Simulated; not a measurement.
# MgTe: the cost of one run

Method: DFT PBE, scalar-relativistic, plane waves, PAW.

**1. The system as given**

It takes space group P6/mmm (No. 191, hexagonal). Conventional cell: a = 4.829 Å, b = 4.829 Å, c = 5.106 Å, α = 90.00°, β = 90.00°, γ = 120.00°. Around Mg (site symmetry -6m2) lie 2 Te at 2.55 Å and 3 Mg at 2.79 Å. Te (site symmetry -6m2) is surrounded by 2 Mg at 2.55 Å and 3 Te at 2.79 Å.

As a file:

```
CELL_PARAMETERS angstrom
4.82922 0.00000 0.00000
-2.41461 4.18222 0.00000
0.00000 0.00000 5.10575
ATOMIC_POSITIONS crystal
Mg 0.33333 0.66667 0.50000
Mg 0.66667 0.33333 0.50000
Te 0.33333 0.66667 0.00000
Te 0.66667 0.33333 0.00000
```

A structure generator made this guess: random cell by space group and Wyckoff sites (P6/mmm, No. 191). The dimensions are guesses.

**2. Probe: one point on a coarse mesh**

input.yaml

```yaml
crystal:
  lattice:
    - [4.82921605, 0.0, 0.0]
    - [-2.41460803, 4.18222378, 0.0]
    - [0.0, 0.0, 5.10574628]
  atoms:
    - { symbol: Mg, position: [0.33333333, 0.66666667, 0.5] }
    - { symbol: Mg, position: [0.66666667, 0.33333333, 0.5] }
    - { symbol: Te, position: [0.33333333, 0.66666667, 0.0] }
    - { symbol: Te, position: [0.66666667, 0.33333333, 0.0] }
basis:
  ecutwfc: 420
kpoints:
  mp_grid: { grid: [6, 6, 4] }
hamiltonian:
  xc: pbe
scf:
  occupations: { method: gaussian, width: 0.1 }
  lower_state_search: "off"
output:
  forces: true
  stress: true
  eigenvalues: true
```

Launch:

```console
$ dft run input.yaml --threads 1 --pin off --max-ram 2560MiB --backend cpu --events-out ev --progress --plain --runs-dir out
```

Q: Estimate wall time and peak memory on 1 thread of Intel Xeon 6975P-C (Granite Rapids), shared host.

About 2.3 s, with a peak of 0.41 GiB.
